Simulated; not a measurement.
# NBrO (SMILES O=NBr): PBE/STO-3G

What is the electronic atomisation energy of NBrO at PBE/STO-3G? 

The results are computed with an electronic-structure code.

51 further runs of the same task are left out: 13 that didn't finish, 38 set aside as unsound or not needed.

## 1. Starting point

NBrO: 3 atoms, total charge 0, spin state singlet. As SMILES, `O=NBr`. The shape is that of a GFN2-xTB optimisation.

Bond lengths: O1–N2 1.157 Å, N2–Br3 1.983 Å. Angles: O1–N2–Br3 116.9°.

## 2. A single-point energy at PBE/STO-3G

File job.yaml:

```yaml
crystal:
  periodic: [false, false, false]
  atoms:
    - {symbol: O, position_ang: [0.940720, -0.638530, 0.448830]}
    - {symbol: "N", position_ang: [-0.074760, -0.582070, -0.103500]}
    - {symbol: Br, position_ang: [-0.865960, 1.220600, -0.345330]}
basis:
  gaussian:
    orbitals: STO-3G
hamiltonian:
  xc: pbe
accuracy: high
```

On the command line:

```console
$ dft run job.yaml --threads 1 --pin off --max-ram 2610MiB --events-out events.jsonl --progress --plain --runs-dir runs
```

What it wrote:

```text
Warning: RAYON_NUM_THREADS=1 ignored (pool sized by the plan → 1); use --threads N
Functional definition: PBE
  name "PBE"
  parameter kappa = 0.804
  parameter beta = 0.06672455060314922
  exchange = pbe_x(kappa = kappa, mu = beta*pi^2/3)
  correlation = pbe_c(beta = beta)
396 factors; integrals over basis functions are off by at most 2.2e-8 eV
mean field evaluation 1: about -72750.2267 eV, gradient 1.7e1 eV
mean field evaluation 2: about -72697.7562 eV, gradient 8.4e1 eV
mean field evaluation 4: about -72751.8682 eV, gradient 6.3e0 eV
mean field evaluation 8: about -72752.0101 eV, gradient 9.1e-2 eV
mean field evaluation 16: about -72751.9701 eV, gradient 6.7e-6 eV
mean field -72751.97009682 eV, -2673.5855880017 hartree, gradient 5.3e-8 eV, S^2 0.000000; 0 other end points of the search recorded, 0 dependent functions left out
reference -72751.97009788 eV, -2673.5855880407 hartree; 25, 25 occupied and 3, 3 virtual orbitals, 396 factors
Total energy: -72751.97009788 eV, -2673.5855880407 hartree
```

Run time: 1.4 s. Hardware: 1 thread of Arm Neoverse V1, shared host; peak memory 0.09 GiB.

## 3. The Br atom at the same level

File job.yaml:

```yaml
crystal:
  periodic: [false, false, false]
  atoms:
    - symbol: Br
      position_ang: [0.000000, 0.000000, 0.000000]
basis:
  gaussian:
    orbitals: STO-3G
magnetization:
  spin_polarized: true
  initial_magnetization: 1
hamiltonian:
  xc: pbe
accuracy: high
```

Run the same way, it converges to -2545.50147 Eh (log not shown).

## 4. The N atom at the same level

File molecule.yaml:

```yaml
crystal:
  periodic: [false, false, false]
  atoms:
    - {symbol: N, position_ang: [0.000000, 0.000000, 0.000000]}
basis:
  gaussian:
    orbitals: STO-3G
magnetization:
  spin_polarized: true
  initial_magnetization: 3
hamiltonian:
  xc: pbe
accuracy: high
```

Run the same way, it converges to -53.81470 Eh (log not shown).

## 5. The O atom

File molecule.yaml:

```yaml
crystal:
  periodic: [false, false, false]
  atoms:
    - {symbol: O, position_ang: [0.000000, 0.000000, 0.000000]}
basis:
  gaussian:
    orbitals: STO-3G
magnetization:
  spin_polarized: true
  initial_magnetization: 2
accuracy: high
hamiltonian:
  xc: {name: PBE}
```

Run the same way, it converges to -73.94877 Eh (log not shown).

## 6. What came out

At PBE/STO-3G:

| quantity | value |
| --- | --- |
| molecule: total energy | -2673.58559 Eh |
| Br atom: total energy | -2545.50147 Eh |
| Br atom: ⟨S²⟩ | 0.750 |
| N atom: total energy | -53.81470 Eh |
| N atom: ⟨S²⟩ | 3.750 |
| O atom: total energy | -73.94877 Eh |
| O atom: ⟨S²⟩ | 2.000 |
| electronic atomisation energy | 8.725 eV |

What this shows: Taking the molecule apart into free atoms costs 8.73 eV (201 kcal/mol), before zero-point energy and without spin-orbit coupling. In a minimal basis such a difference can be off by several eV, whatever the method.
